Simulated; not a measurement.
**DyC4: one candidate of a structure search**

Aim: relax a trial structure of DyC4 and see where it ends.

Program: an electronic-structure code. Level of theory: DFT PBE, scalar-relativistic, plane waves, PAW; 4f electrons in the core of a trivalent norm-conserving potential. These are calculated values, not measurements.

## Step 1: The starting structure

The structure is tetragonal, space group I4/m (No. 87). The conventional cell has a = 5.995 Å, b = 5.995 Å, c = 3.761 Å, α = 90.00°, β = 90.00°, γ = 90.00°. Around Dy (site symmetry 4/m) lie 12 C at 2.67 to 2.68 Å. Around C (site symmetry m) lie 9 C at 2.67 to 2.68 Å and 3 Dy at 2.67 to 2.68 Å.

As a file:

```
CELL_PARAMETERS angstrom
-2.99756 2.99756 1.88052
2.99756 -2.99756 1.88052
2.99756 2.99756 -1.88052
ATOMIC_POSITIONS crystal
Dy 0.00000 0.00000 0.00000
C 0.60000 0.20000 0.80000
C 0.80000 0.60000 0.40000
C 0.40000 0.80000 0.20000
C 0.20000 0.40000 0.60000
```

A structure generator made this guess: species swapped into a database cell of HoAu4 (I4/m, No. 87), with Dy on the Ho sites and C on the Au sites. Lengths come from tabulated atomic sizes and are only a guess.

## Step 2: The guess as it stands, on a coarse mesh

input.yaml

```yaml
crystal:
  lattice:
    - [-2.99756225, 2.99756225, 1.88051587]
    - [2.99756225, -2.99756225, 1.88051587]
    - [2.99756225, 2.99756225, -1.88051587]
  atoms:
    - { symbol: Dy, position: [0.0, 0.0, 0.0] }
    - { symbol: C, position: [0.60000002, 0.2, 0.80000001] }
    - { symbol: C, position: [0.8, 0.60000002, 0.40000002] }
    - { symbol: C, position: [0.39999998, 0.8, 0.19999999] }
    - { symbol: C, position: [0.2, 0.39999998, 0.59999998] }
basis:
  ecutwfc: 630
kpoints:
  mp_grid: { grid: [6, 6, 6] }
hamiltonian:
  xc: pbe
  pseudopotentials:
    kind: paw
    paw: { Dy: "pseudopotentials/pbe/nc/lanthanide_3plus/Dy.nc.paw" }
scf:
  occupations: { method: gaussian, width: 0.1 }
  lower_state_search: "off"
output:
  forces: true
  stress: true
  eigenvalues: true
```

Command:

```console
$ dft run input.yaml --threads 1 --pin off --max-ram 2560MiB --backend cpu --events-out ev --progress --plain --runs-dir out
```

The log of the run, cut to the lines that bear on the results:

```text
Warning: RAYON_NUM_THREADS=1 ignored (pool sized by the plan → 1); use --threads N
Dy: read from a norm-conserving record beside PAW files; such a site has no one-centre terms, and under a hybrid no exact exchange with its core (scaled_semilocal), whatever hamiltonian.pseudopotentials.frozen_core_exchange says
[...]
Pseudopotentials: kind: paw
Pseudopotential: Dy, nc, valence charge 11, recommended cutoff 625.861884 eV (normal), <dir>
Pseudopotential: C, paw, valence charge 4, recommended cutoff 420 eV (normal), C.paw
Functional definition: PBE
[...]
Crystal: 5 atoms, lattice volume = 67.589 Å³
Basis set: ecut = 630 eV, 2479 PW (Γ), exchange–correlation on 80×80×80 points (8 copies of the dense FFT grid, shifted against one another)
[...]
Fermi energy:    7.580284 eV
[...]
--- Forces (eV/Å), atoms counted from 1 ---
  atom   1  Dy    -0.00000000    -0.00000000     0.00000000
  atom   2  C     -0.23154129    -0.04295637     0.00000000
  atom   3  C     -0.04295637     0.23154129     0.00000000
  atom   4  C      0.23154129     0.04295637    -0.00000000
  atom   5  C      0.04295637    -0.23154129     0.00000000
[...]
--- Stress (GPa, compression-positive) ---
      -19.172707       0.000000       0.000000
       -0.000000     -19.172707       0.000000
        0.000000       0.000000     -19.324737
  P = ⅓ Tr σ = -19.2234 GPa (-192.234 kbar)
--- Band table (eV; the first three rows and the last of 36) ---
  k-point 0: bands = ["-38.7383", "-14.5741", "-14.5741", "-14.4480", "-4.7985", "-0.3522", "0.3441", "0.3441", "4.2102", "5.2979", "5.9515", "5.9515", "6.7436", "6.7436", "7.0749", "7.6016", "7.6682", "10.5902", "10.9219"]
[...]
```

It took 6 s on 1 thread of Arm Neoverse V1, shared host; peak memory 0.35 GiB.

From the probe: pressure -19.2 GPa, largest force 0.24 eV/Å, gap on this mesh none (metal). A cheap, loose relaxation comes first.

## Step 3: A loose first relaxation

input.yaml: that of step 2 with these lines changed.

```diff
@@ -27 +27,6 @@
   eigenvalues: true
+relax:
+  adjacent_minimum: "off"
+  f_tol: 0.04
+  max_steps: 70
+  cell: { stress_tol: 0.4 }
```

Command:

```console
$ dft run input.yaml --threads 1 --pin off --max-ram 2560MiB --backend cpu --events-out ev --progress --plain --runs-dir out
```

The log of the run:

```text
Warning: RAYON_NUM_THREADS=1 ignored (pool sized by the plan → 1); use --threads N
Dy: read from a norm-conserving record beside PAW files; such a site has no one-centre terms, and under a hybrid no exact exchange with its core (scaled_semilocal), whatever hamiltonian.pseudopotentials.frozen_core_exchange says
Engine: dft, aarch64-unknown-linux-gnu
[... 4 set-up lines as earlier in the session ...]
  parameter kappa = 0.804
  parameter beta = 0.06672455060314922
  exchange = pbe_x(kappa = kappa, mu = beta*pi^2/3)
  correlation = pbe_c(beta = beta)
Crystal: 5 atoms, lattice volume = 67.589 Å³
Basis set: ecut = 630 eV, 2479 PW (Γ), exchange–correlation on 80×80×80 points (8 copies of the dense FFT grid, shifted against one another)
Bands: 19, of which v1, the nominal top of the filled ones, is band 14 counted from 1 (13 counted from 0)
Symmetry: 8 space group operations
Space group: I4/m (ITA 87), of the structure as read, at distance tolerance 4.1e-5 Å
k-points: 36 of 216
Non-local potential: Dy, projectors of the file, l = 0: 2, l = 1: 2, l = 2: 2, l = 3: 1
Non-local potential: C, projectors of the file, l = 0: 2, l = 1: 2, l = 2: 1
PAW form: soft (Blöchl's): semilocal exchange-correlation on the pseudo side does not see the compensation charge
PAW one-centre angular grid: C, 110 points (default); XC on 64 Gauss nodes
Initial density: superposition of atomic densities (chi_scale 0.1, normalization cell, long waves kept (reshape's long-wave potential 0.00 eV rms))
Initial wavefunctions: pseudopotential atomic-orbital guess
Functional: x = pbe(κ = 0.804, μ = 0.2195149727645171), c = pbe(β = 0.06672455060314922)
SCF iter   1: F=—  HF=-2170.555416 eV  |F-HF|=—  |Δ(HF+E_count)|=         —  Δρ=5.71e-2  dr2=3.46e0  ethr=3.10e-3  ⟨swp⟩=6.6  Hψ=3337  notcnv=0
preconditioner: auto → Kerker (q_TF=auto, 2.341 Å⁻¹)  [metal: Δε(μ)=0.003 eV  Ē_g=6.499 eV  σ=0.100 eV  W_gap=0.02  n_scr=16 (ndim 8)  ℏωp=19.7 eV  f_vac=0.000  D(μ)=3.88/eV (n_scr^D=36)]
SCF iter   2: F=—  HF=-2169.854211 eV  |F-HF|=—  |Δ(HF+E_count)|=   7.01e-1  Δρ=2.60e-2  dr2=7.95e-1  ethr=3.10e-3  ⟨swp⟩=3.8  Hψ=1592  notcnv=0  defer=26
SCF iter   3: F=—  HF=-2169.640170 eV  |F-HF|=—  |Δ(HF+E_count)|=   2.14e-1  Δρ=4.67e-3  dr2=3.02e-2  ethr=2.94e-3  ⟨swp⟩=3.9  Hψ=1553  notcnv=0  defer=26
SCF iter   4: F=—  HF=-2169.635087 eV  |F-HF|=—  |Δ(HF+E_count)|=   5.08e-3  Δρ=1.84e-3  dr2=1.71e-3  ethr=1.12e-4  ⟨swp⟩=2.7  Hψ=1301  notcnv=0  defer=26
SCF iter   5: F=—  HF=-2169.634870 eV  |F-HF|=—  |Δ(HF+E_count)|=   2.17e-4  Δρ=3.55e-4  dr2=1.49e-4  ethr=6.32e-6  ⟨swp⟩=3.1  Hψ=1485  notcnv=0  defer=26
SCF iter   6: F=—  HF=-2169.634855 eV  |F-HF|=—  |Δ(HF+E_count)|=   1.55e-5  Δρ=9.67e-5  dr2=5.15e-6  ethr=5.53e-7  ⟨swp⟩=3.2  Hψ=1386  notcnv=0  defer=26
SCF iter   7: F=—  HF=-2169.634876 eV  |F-HF|=—  |Δ(HF+E_count)|=   2.08e-5  Δρ=1.30e-5  dr2=1.24e-7  ethr=1.91e-8  ⟨swp⟩=2.4  Hψ=1297  notcnv=0  defer=26
SCF iter   8: F=-2169.634876 eV  HF=-2169.634876 eV  |F-HF|=9.41e-10  |Δ(HF+E_count)|=   1.37e-8  Δρ=3.38e-6  dr2=8.12e-9  ethr=3.70e-10  ⟨swp⟩=12.1  Hψ=3921  notcnv=0
SCF 1 converged in 8 iterations: F = -2169.634876 eV  dr2 = 8.12e-9
relax step   1: F+E_penalty+E_count = -2169.63487569 eV  Δ(F+E_penalty+E_count) = +0.000e0 eV  max|allowed force component| = 2.315e-1 eV/Å  Δτ_max = 0.0000 Å  P = -19.223 GPa  Ω = 67.589 Å³  (8 SCF iters, dr2 threshold 1.00e-7 eV, accepted)
Crystal: 5 atoms, lattice volume = 58.238 Å³
Basis set: ecut = 630 eV, 2067 PW (Γ), exchange–correlation on 80×80×80 points (8 copies of the dense FFT grid, shifted against one another)
Initial density: handed on by an earlier stage of this run
Initial wavefunctions: those handed on with the density
iter 1 solved again at ethr=7.06e-4 eV; its pass at ethr=3.10e-3 eV (dr2=1.91e-1 eV) is discarded
SCF iter   1: F=—  HF=-2170.646313 eV  |F-HF|=—  |Δ(HF+E_count)|=         —  Δρ=1.35e-2  dr2=1.93e-1  ethr=7.06e-4  ⟨swp⟩=1.6  Hψ=5525  notcnv=0
preconditioner: auto → Kerker (q_TF=auto, 2.400 Å⁻¹)  [metal: Δε(μ)=0.012 eV  Ē_g=11.058 eV  σ=0.100 eV  W_gap=0.07  n_scr=16 (ndim 8)  ℏωp=24.3 eV  f_vac=0.000  D(μ)=3.43/eV (n_scr^D=36)]
SCF iter   2: F=—  HF=-2170.607099 eV  |F-HF|=—  |Δ(HF+E_count)|=   3.92e-2  Δρ=7.08e-3  dr2=6.72e-2  ethr=7.06e-4  ⟨swp⟩=2.4  Hψ=900  notcnv=0
SCF iter   3: F=—  HF=-2170.589024 eV  |F-HF|=—  |Δ(HF+E_count)|=   1.81e-2  Δρ=2.00e-3  dr2=1.34e-3  ethr=2.49e-4  ⟨swp⟩=3.0  Hψ=1398  notcnv=0
SCF iter   4: F=—  HF=-2170.588983 eV  |F-HF|=—  |Δ(HF+E_count)|=   4.03e-5  Δρ=5.61e-4  dr2=4.35e-4  ethr=4.98e-6  ⟨swp⟩=2.9  Hψ=1327  notcnv=0
SCF iter   5: F=—  HF=-2170.588872 eV  |F-HF|=—  |Δ(HF+E_count)|=   1.11e-4  Δρ=1.37e-4  dr2=2.21e-5  ethr=1.61e-6  ⟨swp⟩=3.0  Hψ=1193  notcnv=0
SCF iter   6: F=-2170.588869 eV  HF=-2170.588869 eV  |F-HF|=4.44e-8  |Δ(HF+E_count)|=   3.35e-6  Δρ=1.93e-5  dr2=2.23e-7  ethr=1.85e-9  ⟨swp⟩=8.2  Hψ=4846  notcnv=0
SCF 2 converged in 6 iterations: F = -2170.588869 eV  dr2 = 2.23e-7
relax step   2: F+E_penalty+E_count = -2170.58886879 eV  Δ(F+E_penalty+E_count) = -9.540e-1 eV  max|allowed force component| = 8.394e-1 eV/Å  Δτ_max = 0.0308 Å  P = -9.628 GPa  Ω = 58.238 Å³  energy of the carried Pulay correction = +3.860e-3 eV  (6 SCF iters, dr2 threshold 5.00e-7 eV, accepted)
Crystal: 5 atoms, lattice volume = 51.883 Å³
Basis set: ecut = 630 eV, 1875 PW (Γ), exchange–correlation on 80×80×80 points (8 copies of the dense FFT grid, shifted against one another)
iter 1 solved again at ethr=6.47e-4 eV; its pass at ethr=3.10e-3 eV (dr2=1.75e-1 eV) is discarded
SCF iter   1: F=—  HF=-2172.073780 eV  |F-HF|=—  |Δ(HF+E_count)|=         —  Δρ=2.42e-2  dr2=1.74e-1  ethr=6.47e-4  ⟨swp⟩=1.9  Hψ=5870  notcnv=0
preconditioner: auto → Kerker (q_TF=auto, 2.447 Å⁻¹)  [metal: Δε(μ)=0.072 eV  Ē_g=11.758 eV  σ=0.100 eV  W_gap=0.38  n_scr=16 (ndim 8)  ℏωp=25.8 eV  f_vac=0.000  D(μ)=1.95/eV (n_scr^D=16)]
SCF iter   2: F=—  HF=-2172.045680 eV  |F-HF|=—  |Δ(HF+E_count)|=   2.81e-2  Δρ=1.30e-2  dr2=5.11e-2  ethr=6.46e-4  ⟨swp⟩=2.4  Hψ=980  notcnv=0
SCF iter   3: F=—  HF=-2172.039585 eV  |F-HF|=—  |Δ(HF+E_count)|=   6.10e-3  Δρ=1.98e-3  dr2=1.39e-3  ethr=1.89e-4  ⟨swp⟩=2.6  Hψ=1351  notcnv=0
SCF iter   4: F=—  HF=-2172.039340 eV  |F-HF|=—  |Δ(HF+E_count)|=   2.45e-4  Δρ=7.58e-4  dr2=2.03e-4  ethr=5.17e-6  ⟨swp⟩=2.9  Hψ=1339  notcnv=0
SCF iter   5: F=—  HF=-2172.039317 eV  |F-HF|=—  |Δ(HF+E_count)|=   2.28e-5  Δρ=2.87e-4  dr2=3.13e-5  ethr=7.51e-7  ⟨swp⟩=2.6  Hψ=1197  notcnv=0
SCF iter   6: F=—  HF=-2172.039310 eV  |F-HF|=—  |Δ(HF+E_count)|=   7.46e-6  Δρ=5.41e-5  dr2=1.25e-6  ethr=1.16e-7  ⟨swp⟩=2.6  Hψ=1222  notcnv=0
SCF iter   7: F=-2172.039309 eV  HF=-2172.039309 eV  |F-HF|=2.18e-8  |Δ(HF+E_count)|=   3.81e-7  Δρ=8.71e-6  dr2=3.67e-8  ethr=1.85e-9  ⟨swp⟩=8.8  Hψ=3771  notcnv=0
SCF 3 converged in 7 iterations: F = -2172.039309 eV  dr2 = 3.67e-8
relax step   3: F+E_penalty+E_count = -2172.03930947 eV  Δ(F+E_penalty+E_count) = -1.450e0 eV  max|allowed force component| = 2.840e0 eV/Å  Δτ_max = 0.1493 Å  P = -2.223 GPa  Ω = 51.883 Å³  energy of the carried Pulay correction = +6.830e-3 eV  (7 SCF iters, dr2 threshold 5.00e-7 eV, accepted)
[... from here on, the SCF cycles and remarks between the steps are left out ...]
relax step   4: F+E_penalty+E_count = -2175.17147290 eV  Δ(F+E_penalty+E_count) = -3.132e0 eV  max|allowed force component| = 3.745e0 eV/Å  Δτ_max = 0.1949 Å  P = -0.937 GPa  Ω = 48.921 Å³  energy of the carried Pulay correction = +8.325e-3 eV  (6 SCF iters, dr2 threshold 5.00e-7 eV, accepted)
relax step   5: F+E_penalty+E_count = -2176.93532914 eV  Δ(F+E_penalty+E_count) = -1.764e0 eV  max|allowed force component| = 8.895e-1 eV/Å  Δτ_max = 0.1975 Å  P = +21.196 GPa  Ω = 48.265 Å³  energy of the carried Pulay correction = +8.667e-3 eV  (6 SCF iters, dr2 threshold 5.00e-7 eV, accepted)
relax step   6: F+E_penalty+E_count = -2177.41940516 eV  Δ(F+E_penalty+E_count) = -4.841e-1 eV  max|allowed force component| = 2.399e-1 eV/Å  Δτ_max = 0.0354 Å  P = +2.844 GPa  Ω = 53.461 Å³  energy of the carried Pulay correction = +6.063e-3 eV  (6 SCF iters, dr2 threshold 5.00e-7 eV, accepted)
relax step   7: F+E_penalty+E_count = -2177.59281487 eV  Δ(F+E_penalty+E_count) = -1.734e-1 eV  max|allowed force component| = 8.218e-1 eV/Å  Δτ_max = 0.0524 Å  P = +2.161 GPa  Ω = 54.231 Å³  energy of the carried Pulay correction = +5.696e-3 eV  (7 SCF iters, dr2 threshold 5.00e-7 eV, accepted)
relax step   8: F+E_penalty+E_count = -2177.73374054 eV  Δ(F+E_penalty+E_count) = -1.409e-1 eV  max|allowed force component| = 2.750e0 eV/Å  Δτ_max = 0.1380 Å  P = -5.985 GPa  Ω = 54.742 Å³  energy of the carried Pulay correction = +5.455e-3 eV  (7 SCF iters, dr2 threshold 5.00e-7 eV, accepted)
relax step   9: F+E_penalty+E_count = -2178.25496957 eV  Δ(F+E_penalty+E_count) = -5.212e-1 eV  max|allowed force component| = 1.641e0 eV/Å  Δτ_max = 0.1191 Å  P = +1.833 GPa  Ω = 54.804 Å³  energy of the carried Pulay correction = +5.426e-3 eV  (6 SCF iters, dr2 threshold 5.00e-7 eV, accepted)
relax step  10: F+E_penalty+E_count = -2178.22042741 eV  Δ(F+E_penalty+E_count) = +3.454e-2 eV  max|allowed force component| = 3.439e0 eV/Å  Δτ_max = 0.0835 Å  P = +9.949 GPa  Ω = 57.106 Å³  energy of the carried Pulay correction = +4.367e-3 eV  (6 SCF iters, dr2 threshold 5.00e-7 eV, rejected (line search))
relax step  11: F+E_penalty+E_count = -2178.39161295 eV  Δ(F+E_penalty+E_count) = -1.366e-1 eV  max|allowed force component| = 4.823e-1 eV/Å  Δτ_max = 0.0328 Å  P = +1.732 GPa  Ω = 56.428 Å³  energy of the carried Pulay correction = +4.675e-3 eV  (7 SCF iters, accepted)
relax step  12: F+E_penalty+E_count = -2178.41500598 eV  Δ(F+E_penalty+E_count) = -2.339e-2 eV  max|allowed force component| = 2.159e-1 eV/Å  Δτ_max = 0.0219 Å  P = +0.595 GPa  Ω = 57.588 Å³  energy of the carried Pulay correction = +4.150e-3 eV  (6 SCF iters, dr2 threshold 5.00e-7 eV, accepted)
relax step  13: F+E_penalty+E_count = -2178.42402300 eV  Δ(F+E_penalty+E_count) = -9.017e-3 eV  max|allowed force component| = 4.134e-2 eV/Å  Δτ_max = 0.0354 Å  P = -0.283 GPa  Ω = 58.370 Å³  energy of the carried Pulay correction = +3.802e-3 eV  (6 SCF iters, dr2 threshold 5.00e-7 eV, accepted)
relax step  14: F+E_penalty+E_count = -2178.42424317 eV  Δ(F+E_penalty+E_count) = -2.202e-4 eV  max|allowed force component| = 1.457e-3 eV/Å  Δτ_max = 0.0035 Å  P = +0.019 GPa  Ω = 58.250 Å³  energy of the carried Pulay correction = +3.855e-3 eV  (6 SCF iters, dr2 threshold 1.07e-7 eV, accepted)
Basis set: ecut = 630 eV, 2073 PW (Γ), exchange–correlation on 72×72×72 points (8 copies of the dense FFT grid, shifted against one another)
Initial wavefunctions: pseudopotential atomic-orbital guess (no wavefunctions were taken with the density)
iter 1 solved again at ethr=5.11e-7 eV; its pass at ethr=3.10e-3 eV (dr2=1.38e-4 eV) is discarded
SCF iter   1: F=—  HF=-2178.424141 eV  |F-HF|=—  |Δ(HF+E_count)|=         —  Δρ=2.53e-4  dr2=2.50e-6  ethr=5.11e-7  ⟨swp⟩=4.9  Hψ=6162  notcnv=0
preconditioner: auto → none  [insulator: Δε(μ)=0.174 eV  Ē_g=13.683 eV  σ=0.100 eV  W_gap=0.78  n_scr=16 (ndim 8)  ℏωp=24.3 eV  f_vac=0.000  D(μ)=0.39/eV (n_scr^D=0)  ε∞_Penn≈4.2]
SCF iter   2: F=—  HF=-2178.424146 eV  |F-HF|=—  |Δ(HF+E_count)|=   4.71e-6  Δρ=1.27e-4  dr2=6.26e-7  ethr=9.26e-9  ⟨swp⟩=3.1  Hψ=1278  notcnv=0
SCF iter   3: F=—  HF=-2178.424149 eV  |F-HF|=—  |Δ(HF+E_count)|=   3.21e-6  Δρ=3.20e-6  dr2=5.46e-9  ethr=2.32e-9  ⟨swp⟩=2.9  Hψ=1268  notcnv=0
iter 4 did not close the SCF: its close was put off for the readings that it lacked (scf_convergence_deferred on its scf_iter line)
SCF iter   4: F=-2178.424149 eV  HF=-2178.424149 eV  |F-HF|=1.07e-10  |Δ(HF+E_count)|=   4.82e-9  Δρ=1.02e-6  dr2=1.91e-10  ethr=2.02e-11  ⟨swp⟩=3.1  Hψ=1548  notcnv=0
iter 5 did not close the SCF: its close was put off for the readings that it lacked (scf_convergence_deferred on its scf_iter line)
SCF iter   5: F=-2178.424149 eV  HF=-2178.424149 eV  |F-HF|=2.14e-11  |Δ(HF+E_count)|=  1.56e-10  Δρ=2.29e-7  dr2=3.44e-11  ethr=1.00e-12  ⟨swp⟩=2.9  Hψ=1297  notcnv=0
SCF iter   6: F=-2178.424149 eV  HF=-2178.424149 eV  |F-HF|=4.55e-13  |Δ(HF+E_count)|=  6.37e-12  Δρ=7.56e-8  dr2=1.68e-12  ethr=1.00e-12  ⟨swp⟩=4.4  Hψ=2969  notcnv=0
SCF 15 converged in 6 iterations: F = -2178.424149 eV  dr2 = 1.68e-12
relax step  15: F+E_penalty+E_count = -2178.42414931 eV  Δ(F+E_penalty+E_count) = +9.386e-5 eV  max|allowed force component| = 1.907e-3 eV/Å  Δτ_max = 0.0000 Å  P = +0.014 GPa  Ω = 58.250 Å³  stress off target by 8.98e-2 GPa  SCF on the basis re-selected at this cell (its energy is not comparable with the rows above)  (6 SCF iters)
basis re-selected at this cell: Δ(F+E_penalty+E_count) = +9.386e-5 eV, ΔP = -0.005 GPa vs the last step (what re-selecting the basis moved, of the pressure what is left beyond the Pulay correction that the steps carried, after the strain that the cell walked since its last selection, with what the two solves' SCF thresholds leave and, on support functions, any second-order correction that the steps lacked; it is no measure of the basis error at this ecutwfc). The dense FFT grid was sized anew with the basis: this SCF ran on 36×36×36 points, the steps before it on 40×40×40, so part of this shift can come from that change (see relax.cell in the input reference). This SCF's stress stands 8.98e-2 GPa from its target on what of the cell is left free (relax.cell.stress_tol is 4.00e-1 GPa) and its largest allowed force component is 1.91e-3 eV/Å (relax.f_tol is 4.00e-2 eV/Å): within both
SCF converged after 6 iterations
Free energy (F): -2178.424149 eV
Harris-Foulkes:  -2178.424149 eV  (|F-HF|=4.55e-13)
Internal energy: -2178.422207 eV  (E = F + TS)
E sigma→0 (E₀):  -2178.423178 eV
Entropy (-TS):   -0.001942 eV (-0.388 meV/atom)
Fermi energy:    10.402364 eV
--- Per-component energies (eV) ---
  E_band       = -86.843038
  E_kinetic    = 624.255652
  E_local      = -826.739990  (includes V_loc(G=0)·N_el)
  E_nonlocal   = 137.734169
  E_hartree    = 217.363678
  E_xc         = -486.534128
  E_vxc        = -434.260157  (∫ρ·V_xc dr)
  E_paw        = -393.782650  (= ΣΔE_a)
  E_vpaw       = -22.560055  (= ΣTr[D̂ρ^β])
  E_aug_tail   = 0.000002  (compensation charges beyond the density's cutoff)
  E_ewald      = -1450.718941
  E_smearing   = -0.001942  (= −TS)
  E_closure    = 0.000000  (closes the sum)
  Σ components = -2178.424149   (vs F -2178.424149, Δ=0.00e0)
--- Forces (eV/Å), atoms counted from 1 ---
  atom   1  Dy     0.00000000    -0.00000000     0.00000000
  atom   2  C      0.00190727     0.00020256     0.00000000
  atom   3  C      0.00020256    -0.00190727     0.00000000
  atom   4  C     -0.00190727    -0.00020256     0.00000000
  atom   5  C     -0.00020256     0.00190727     0.00000000
  max |Σ_I F_I| component: 3.94e-31 eV/Å
--- Stress (GPa, compression-positive) ---
       -0.023597      -0.000000       0.000000
        0.000000      -0.023597       0.000000
        0.000000      -0.000000       0.089799
  P = ⅓ Tr σ = 0.0142 GPa (0.142 kbar)
--- Band table (eV; the first three rows and the last of 36) ---
  k-point 0: bands = ["-37.8403", "-13.5288", "-13.5288", "-13.4479", "-7.1500", "-1.6400", "2.8866", "4.2627", "4.2627", "4.4989", "7.4557", "7.7183", "7.7183", "9.7700", "9.7700", "9.7777", "12.7149", "14.1629", "14.3893"]
  k-point 1: bands = ["-37.8396", "-13.5723", "-13.5265", "-13.4523", "-7.0223", "-1.6348", "2.7667", "2.8923", "4.2233", "5.5278", "7.3295", "7.6172", "8.4332", "9.8242", "10.0679", "10.2922", "13.2396", "14.2770", "14.5783"]
  k-point 2: bands = ["-37.8382", "-13.6565", "-13.5218", "-13.4610", "-6.7558", "-1.6215", "1.7165", "2.5504", "4.0735", "6.3045", "6.7429", "7.8101", "9.4993", "10.5008", "10.8774", "11.6637", "13.5844", "13.7499", "15.4887"]
  k-point 35: bands = ["-37.8349", "-13.6196", "-13.6196", "-13.4872", "-6.7750", "-1.8706", "2.5090", "2.6028", "2.6028", "5.6094", "8.6732", "9.2047", "9.2047", "11.4732", "11.4732", "12.2986", "14.0455", "14.4039", "14.8192"]
--- Relaxed structure (14 steps of the walk, 13 accepted, 1 SCFs on fresh bases) ---
  F+E_penalty+E_count = -2178.42414931 eV   max|allowed force component| = 1.907e-3 eV/Å   (the final SCF, on the basis selected at the relaxed cell)
  cell:  # Å, volume = 58.2503 Å³
    - [-2.689518734539033, 2.689518734539033, 2.013208742604418]
    - [2.689518734539033, -2.689518734539033, 2.013208742604418]
    - [2.689518734539033, 2.689518734539033, -2.013208742604418]
  atoms:
    - { symbol: Dy, position: [-9.621077189677821e-19, -8.101959738676069e-19, -1.7723036928353912e-18] }
    - { symbol: C, position: [0.49998438356661434, 0.12395318680890223, 0.6239375703755166] }
    - { symbol: C, position: [0.8760468131910979, 0.4999843835666142, 0.3760311967577121] }
    - { symbol: C, position: [0.5000156164333857, 0.8760468131910977, 0.37606242962448344] }
    - { symbol: C, position: [0.12395318680890215, 0.5000156164333857, 0.623968803242288] }
```

Run time: 97 s. Hardware: 1 thread of Arm Neoverse V1, shared host; peak memory 0.39 GiB.

The steps of the relaxation:

| step | energy from step 1 (eV/cell) | largest force component (eV/Å) | pressure (GPa) | volume (Å³) |
| --- | --- | --- | --- | --- |
| 1 | 0.0000 | 0.2315 | -19.22 | 67.59 |
| 2 | -0.9540 | 0.8394 | -9.63 | 58.24 |
| 3 | -2.4044 | 2.8404 | -2.22 | 51.88 |
| 4 | -5.5366 | 3.7447 | -0.94 | 48.92 |
| 5 | -7.3005 | 0.8895 | 21.20 | 48.27 |
| 6 | -7.7845 | 0.2399 | 2.84 | 53.46 |
| 7 | -7.9579 | 0.8218 | 2.16 | 54.23 |
| 8 | -8.0989 | 2.7496 | -5.99 | 54.74 |
| 9 | -8.6201 | 1.6413 | 1.83 | 54.80 |
| 10 | -8.5856 | 3.4391 | 9.95 | 57.11 |
| 11 | -8.7567 | 0.4823 | 1.73 | 56.43 |
| 12 | -8.7801 | 0.2159 | 0.59 | 57.59 |
| 13 | -8.7891 | 0.0413 | -0.28 | 58.37 |
| 14 | -8.7894 | 0.0015 | 0.02 | 58.25 |
| 15 | -8.7893 | 0.0019 | 0.01 | 58.25 |

Step 1 is the start. Step 15 repeats the geometry before it on a plane-wave basis chosen anew for that cell, so its energy need not be comparable with the rows above. Step 10 was tried and not accepted.

Lengths and angles in the start's conventional setting:

|  | before | after | change |
| --- | --- | --- | --- |
| a (Å) | 5.995 | 5.379 | -10.3 % |
| b (Å) | 5.995 | 5.379 | -10.3 % |
| c (Å) | 3.761 | 4.026 | +7.1 % |
| volume (Å³/atom) | 13.52 | 11.65 | -13.8 % |
| shortest distance (Å) | 2.670 | 1.333 | -50.1 % |
| space group (0.01 Å) | I4/m | I4/mmm | changed |

[end of part 1 of 2]
